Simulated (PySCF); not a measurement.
**C5H8N2OS: a tour of settings**

Aim: see how C5H8N2OS (`COCCc1ncns1`) answers to the choice of functional, basis, grid and SCF options.

The runs use PySCF 2.14.0, with density-fitted response routines of our own; the level of theory stands in each step. All values are computed, except where a source is named. Atoms are numbered from 0 throughout.

## 1. The starting structure

17 atoms, charge 0, multiplicity 1; geometry from: GFN2-xTB.

Bonds of the start (Å): C0–O1 1.40, O1–C2 1.41, C2–C3 1.53, C3–C4 1.48, C4–N5 1.30, N5–C6 1.35, C6–N7 1.30, N7–S8 1.64, S8–C4 1.74, C0–H9 1.10, C0–H10 1.09, C0–H11 1.10, C2–H12 1.10, C2–H13 1.10, C3–H14 1.09, C3–H15 1.09, C6–H16 1.07.

## 2. Nuclear shieldings: PBE/pcSseg-1

The job: settings as JSON, then the geometry in Å.

```
{"job": {"kind": "nmr", "xc": "PBE", "basis": "pcSseg-1", "pop": false}, "charge": 0, "multiplicity": 1}
C     -2.461684     0.051157     1.073031
O     -1.313943    -0.539881     0.520447
C     -1.080060    -0.178306    -0.821538
C      0.297591    -0.710051    -1.210542
C      1.340985    -0.127112    -0.334328
N      2.546298     0.188593    -0.687607
C      3.207900     0.688816     0.373296
N      2.585818     0.775915     1.512047
S      1.058643     0.214069     1.348817
H     -3.363946    -0.258421     0.532552
H     -2.520113    -0.289708     2.104301
H     -2.394633     1.145595     1.051307
H     -1.106143     0.917587    -0.928641
H     -1.854659    -0.606169    -1.474880
H      0.299329    -1.797010    -1.088995
H      0.523947    -0.476287    -2.251016
H      4.227672     1.013241     0.271840
```

With the program's defaults for keys left out, this is: GIAO PBE/pcSseg-1 NMR shielding, non-relativistic, gas phase.

Launch:

```
> OMP_NUM_THREADS=1 python probes_run.py task.json out
```

One launch serves the whole session: the jobs run in the order shown.

The program printed:

```text
coarse grid: 15224 points
cycle   1  E = -777.3690704400  dE =  1.357e+00  |g| = 7.176e-01  |ddm| = 3.979e+00
cycle   2  E = -777.0109851884  dE =  3.581e-01  |g| = 1.478e+00  |ddm| = 2.256e+00
cycle   3  E = -777.4665419918  dE = -4.556e-01  |g| = 2.279e-01  |ddm| = 1.699e+00
cycle   4  E = -777.4761528740  dE = -9.611e-03  |g| = 1.145e-01  |ddm| = 2.892e-01
cycle   5  E = -777.4789687595  dE = -2.816e-03  |g| = 4.629e-02  |ddm| = 1.455e-01
cycle   6  E = -777.4793871992  dE = -4.184e-04  |g| = 1.404e-02  |ddm| = 4.254e-02
cycle   7  E = -777.4794123628  dE = -2.516e-05  |g| = 8.461e-03  |ddm| = 1.461e-02
cycle   8  E = -777.4794276561  dE = -1.529e-05  |g| = 2.148e-03  |ddm| = 8.401e-03
cycle   9  E = -777.4794286584  dE = -1.002e-06  |g| = 7.618e-04  |ddm| = 3.050e-03
final grid: 143960 points
cycle  10  E = -777.5656340662  dE = -1.313e-05  |g| = 2.092e-02  |ddm| = 3.794e-02
cycle  11  E = -777.5653435918  dE =  2.905e-04  |g| = 4.217e-02  |ddm| = 4.791e-02
cycle  12  E = -777.5657107958  dE = -3.672e-04  |g| = 7.255e-03  |ddm| = 4.032e-02
cycle  13  E = -777.5657248219  dE = -1.403e-05  |g| = 1.592e-03  |ddm| = 8.490e-03
cycle  14  E = -777.5657252949  dE = -4.730e-07  |g| = 4.964e-04  |ddm| = 1.566e-03
cycle  15  E = -777.5657253456  dE = -5.072e-08  |g| = 2.402e-04  |ddm| = 6.925e-04
cycle  16  E = -777.5657253592  dE = -1.365e-08  |g| = 6.403e-05  |ddm| = 2.652e-04
cycle  17  E = -777.5657253602  dE = -9.472e-10  |g| = 1.403e-05  |ddm| = 6.571e-05
converged SCF energy = -777.5657253602

GIAO shielding tensors (ppm)
atom      isotropic    diamagn.    paramagn.     s11        s22        s33       span
  0 C      120.349     243.537    -123.187     86.167     93.850    181.031     94.864
  1 O      288.646     400.582    -111.936    261.831    290.769    313.339     51.508
  2 C      105.006     248.630    -143.624     75.756     87.645    151.616     75.861
  3 C      145.159     248.386    -103.227    134.414    144.467    156.596     22.182
  4 C       -6.529     263.328    -269.857    -85.693    -21.993     88.099    173.792
  5 N      -63.625     329.486    -393.112   -286.580   -105.377    201.081    487.661
  6 C       23.191     254.811    -231.620    -44.353     35.222     78.703    123.056
  7 N      -58.733     338.167    -396.900   -258.925   -115.076    197.803    456.729
  8 S       65.514    1059.326    -993.812   -129.421    119.073    206.889    336.310
  9 H       27.971      27.657       0.314     24.081     25.412     34.420     10.339
 10 H       27.424      28.850      -1.425     23.556     24.778     33.939     10.383
 11 H       28.136      29.624      -1.488     24.043     26.370     33.996      9.953
 12 H       28.354      32.538      -4.184     24.391     27.963     32.706      8.314
 13 H       27.527      30.123      -2.596     23.373     26.744     32.464      9.091
 14 H       28.127      29.906      -1.779     24.758     26.342     33.282      8.524
 15 H       28.299      29.959      -1.660     22.640     27.693     34.565     11.925
 16 H       23.214      27.974      -4.760     19.161     24.066     26.415      7.254
```

Wall time 40 s (1 thread of Arm Neoverse V2, shared host); peak memory 0.72 GiB.

The references, computed at this level on geometries of the same kind, shield at (ppm): ¹H TMS 31.64, ¹³C TMS 182.6, ¹⁵N NH3 267.3, ¹⁷O H2O 336.3. Their shielding less the atom's gives the shift. The references are single molecules in the gas phase, so shifts against H2O, NH3, PH3, H3PO4 or CFCl3 are not on the usual liquid scales and can be off by tens of ppm. Atoms listed in one row are averaged.

| atoms | environment | σ (ppm) | δ (ppm) |
| --- | --- | --- | --- |
| C4 | substituted aromatic carbon next to a ring nitrogen | -6.5 | 189.2 |
| C6 | aromatic CH between two ring heteroatoms | 23.2 | 159.4 |
| C2 | sp3 CH2 bonded to O | 105.0 | 77.6 |
| C0 | methyl carbon bonded to O | 120.3 | 62.3 |
| C3 | sp3 CH2 on an aromatic ring | 145.2 | 37.5 |
| H16 | hydrogen on an aromatic CH between two ring heteroatoms | 23.21 | 8.43 |
| H9, H10, H11 | hydrogen on a methyl carbon bonded to O | 27.84 | 3.80 |
| H12, H13 | hydrogen on an sp3 CH2 bonded to O | 27.94 | 3.70 |
| H14, H15 | hydrogen on an sp3 CH2 on an aromatic ring | 28.21 | 3.43 |
| O1 | ether oxygen | 288.6 | 47.7 |
| N5 | pyridine-type nitrogen of an azole | -63.6 | 331.0 |
| N7 | pyridine-type nitrogen of an azole | -58.7 | 326.1 |
| S8 | aromatic ring sulfur | 66 | – |

Ring of atoms C4, N5, C6, N7, S8: NICS(0) -13.4, NICS(1) -12.4, NICS(1)zz -30.7 ppm (means of both faces).

## 3. Ultraviolet spectrum: wB97X/pcSseg-1

Settings changed since step 2:

```diff
@@ -1,2 +1,2 @@
-{"job": {"kind": "nmr", "xc": "PBE", "basis": "pcSseg-1", "pop": false}, "charge": 0, "multiplicity": 1}
+{"job": {"kind": "uv", "xc": "wB97X", "basis": "pcSseg-1", "nstates": 12, "ntriplets": 0, "tda": true}, "charge": 0, "multiplicity": 1}
 C     -2.461684     0.051157     1.073031
```

With the program's defaults for keys left out, this is: TDA wB97X/pcSseg-1, vertical, gas phase, core orbitals frozen in the response.

The program printed:

```text
coarse grid: 15224 points
cycle   1  E = -777.8895537754  dE =  2.058e+00  |g| = 7.269e-01  |ddm| = 3.830e+00
cycle   2  E = -777.9019611962  dE = -1.241e-02  |g| = 7.675e-01  |ddm| = 1.041e+00
cycle   3  E = -778.0072988265  dE = -1.053e-01  |g| = 7.042e-02  |ddm| = 5.158e-01
cycle   4  E = -778.0083981648  dE = -1.099e-03  |g| = 3.985e-02  |ddm| = 9.976e-02
cycle   5  E = -778.0087719834  dE = -3.738e-04  |g| = 1.488e-02  |ddm| = 4.739e-02
cycle   6  E = -778.0088317348  dE = -5.975e-05  |g| = 5.050e-03  |ddm| = 1.753e-02
cycle   7  E = -778.0088413709  dE = -9.636e-06  |g| = 1.649e-03  |ddm| = 7.422e-03
final grid: 143960 points
cycle   8  E = -778.0800947313  dE = -1.377e-04  |g| = 5.478e-03  |ddm| = 3.527e-02
cycle   9  E = -778.0800974795  dE = -2.748e-06  |g| = 4.709e-03  |ddm| = 8.063e-03
cycle  10  E = -778.0801019237  dE = -4.444e-06  |g| = 1.063e-03  |ddm| = 3.583e-03
cycle  11  E = -778.0801021807  dE = -2.570e-07  |g| = 4.879e-04  |ddm| = 1.365e-03
cycle  12  E = -778.0801022453  dE = -6.463e-08  |g| = 1.224e-04  |ddm| = 5.485e-04
cycle  13  E = -778.0801022526  dE = -7.320e-09  |g| = 5.737e-05  |ddm| = 2.415e-04
cycle  14  E = -778.0801022541  dE = -1.444e-09  |g| = 2.664e-05  |ddm| = 1.034e-04
cycle  15  E = -778.0801022544  dE = -3.054e-10  |g| = 8.245e-06  |ddm| = 4.739e-05
converged SCF energy = -778.0801022544

Static polarisability (au): isotropic 80.250, principal 53.984 84.730 102.037

Singlet excitations
state   eV       nm        f      main configurations
  1   5.5422    223.7   0.00355   H-1->L 0.51, H-2->L 0.47
  2   6.2104    199.6   0.00585   H-4->L 0.74, H-2->L 0.08
  3   6.2278    199.1   0.10755   H->L 0.81
  4   7.0508    175.8   0.07325   H-3->L 0.51, H->L+2 0.24
  5   7.0763    175.2   0.02306   H->L+2 0.62, H-3->L 0.20
  6   7.4456    166.5   0.01013   H-2->L 0.33, H-1->L 0.32, H-4->L 0.16
  7   7.7340    160.3   0.00341   H-2->L+3 0.34, H-1->L+3 0.33, H-2->L+1 0.11
  8   8.1588    152.0   0.00920   H-1->L+2 0.56, H-4->L+2 0.14, H-2->L+2 0.13
  9   8.3184    149.0   0.03789   H-2->L+1 0.34, H-1->L+1 0.25
 10   8.4005    147.6   0.04854   H-3->L+2 0.33, H->L+3 0.15, H->L+1 0.13
 11   8.4412    146.9   0.14125   H->L+3 0.34, H-3->L+2 0.31, H->L+1 0.14
 12   8.4634    146.5   0.01535   H-6->L 0.22, H-5->L 0.22, H-3->L+2 0.12
```

Run time: 42 s. Hardware: 1 thread of Arm Neoverse V2, shared host; peak memory 1 GiB.

Frontier orbitals and where they lie:

| orbital | eV | atoms |
| --- | --- | --- |
| HOMO−3 | -10.93 | N5 36 %, S8 24 %, N7 22 % |
| HOMO−2 | -10.49 | N5 35 %, O1 28 %, N7 8 % |
| HOMO−1 | -10.42 | O1 30 %, N7 24 %, N5 18 % |
| HOMO | -9.83 | S8 38 %, C6 24 %, C4 16 % |
| LUMO | 1.19 | C4 33 %, N7 20 %, S8 20 % |
| LUMO+1 | 3.19 | H13 15 %, H12 13 %, H11 10 % |
| LUMO+2 | 3.36 | S8 54 %, C4 13 %, N7 11 % |

With each of the 12 states as a Gaussian band of 0.4 eV half-width at 1/e, the curve within the window shown has maxima at 198 nm (ε 4,700), 175 nm (ε 4,100), 147 nm (ε 10,000) L/(mol cm). Beyond the last state computed it falls off for lack of states. The curve at chosen wavelengths:

(nm, ε (L/mol/cm)): (141, 4689), (145, 9236), (150, 8427), (154, 4327), (158, 1735), (163, 1365), (167, 2351), (172, 3807), (176, 4100), (180, 3531), (185, 2892), (189, 3210), (193, 4023), (198, 4651), (202, 4328), (206, 3414), (211, 2080), (215, 1243), (219, 704), (224, 351), (228, 216), (233, 127), (237, 84), (241, 53), (246, 29), (250, 16)

Further results of this job:

| property | computed |
| --- | --- |
| dipole moment (D) | 3.97 |
| polarisability (Å³) | 11.89 |
| HOMO–LUMO gap (eV) | 11.02 |
| −ε(HOMO) (eV) | 9.83 |

## 4. NMR shieldings: mPW1PW91/pcseg-1

Settings changed since step 3:

```diff
@@ -1,2 +1,2 @@
-{"job": {"kind": "uv", "xc": "wB97X", "basis": "pcSseg-1", "nstates": 12, "ntriplets": 0, "tda": true}, "charge": 0, "multiplicity": 1}
+{"job": {"kind": "nmr", "xc": "mPW1PW91", "basis": "pcseg-1", "pop": false}, "charge": 0, "multiplicity": 1}
 C     -2.461684     0.051157     1.073031
```

Method: GIAO mPW1PW91/pcseg-1 NMR shielding, non-relativistic, gas phase.

The program printed:

```text
coarse grid: 15224 points
cycle   1  E = -777.9421857810  dE =  1.624e+00  |g| = 5.493e-01  |ddm| = 4.426e+00
cycle   2  E = -777.8653140112  dE =  7.687e-02  |g| = 8.389e-01  |ddm| = 1.262e+00
cycle   3  E = -778.0047757235  dE = -1.395e-01  |g| = 9.558e-02  |ddm| = 7.887e-01
cycle   4  E = -778.0059442732  dE = -1.169e-03  |g| = 6.568e-02  |ddm| = 1.533e-01
cycle   5  E = -778.0069651836  dE = -1.021e-03  |g| = 1.556e-02  |ddm| = 7.888e-02
cycle   6  E = -778.0070115898  dE = -4.641e-05  |g| = 5.873e-03  |ddm| = 1.770e-02
cycle   7  E = -778.0070185476  dE = -6.958e-06  |g| = 2.150e-03  |ddm| = 6.537e-03
final grid: 143960 points
cycle   8  E = -778.0733934261  dE = -3.079e-05  |g| = 7.523e-03  |ddm| = 2.544e-02
cycle   9  E = -778.0733813331  dE =  1.209e-05  |g| = 1.087e-02  |ddm| = 1.441e-02
cycle  10  E = -778.0734056954  dE = -2.436e-05  |g| = 1.236e-03  |ddm| = 8.770e-03
cycle  11  E = -778.0734060303  dE = -3.349e-07  |g| = 3.424e-04  |ddm| = 1.432e-03
cycle  12  E = -778.0734060528  dE = -2.252e-08  |g| = 1.822e-04  |ddm| = 5.780e-04
cycle  13  E = -778.0734060612  dE = -8.363e-09  |g| = 2.574e-05  |ddm| = 1.992e-04
cycle  14  E = -778.0734060613  dE = -1.439e-10  |g| = 8.380e-06  |ddm| = 3.345e-05
converged SCF energy = -778.0734060613

GIAO shielding tensors (ppm)
atom      isotropic    diamagn.    paramagn.     s11        s22        s33       span
  0 C      135.447     242.605    -107.158    103.551    110.242    192.549     88.998
  1 O      310.116     402.467     -92.351    287.512    314.764    328.071     40.559
  2 C      120.786     248.019    -127.233     92.065    104.882    165.412     73.347
  3 C      158.668     246.978     -88.310    146.962    158.310    170.732     23.771
  4 C       -2.776     263.487    -266.263    -91.403    -20.036    103.112    194.515
  5 N      -45.064     330.890    -375.954   -273.933    -84.954    223.694    497.627
  6 C       35.760     256.139    -220.379    -36.311     44.672     98.920    135.231
  7 N      -44.060     332.963    -377.023   -243.320   -103.290    214.431    457.751
  8 S       77.026    1059.528    -982.501   -138.213    156.796    212.496    350.708
  9 H       28.285      27.679       0.605     24.300     25.655     34.899     10.599
 10 H       27.721      28.650      -0.929     23.662     25.103     34.397     10.735
 11 H       28.482      29.352      -0.871     24.434     26.547     34.463     10.029
 12 H       28.673      32.372      -3.700     24.694     28.321     33.003      8.309
 13 H       27.905      30.502      -2.598     23.436     27.171     33.107      9.671
 14 H       28.446      29.919      -1.473     24.991     26.597     33.749      8.758
 15 H       28.610      30.121      -1.510     22.850     27.862     35.120     12.270
 16 H       23.389      28.113      -4.725     19.196     24.178     26.792      7.596
```

Wall time 22 s (1 thread of Arm Neoverse V2, shared host); peak memory 0.79 GiB.

This run: δ C4 199.2, C6 160.6, C2 75.6, C0 60.9, H16 8.53, H9 3.75 ppm (means over like atoms).

(Part 1 of 2 ends here.)
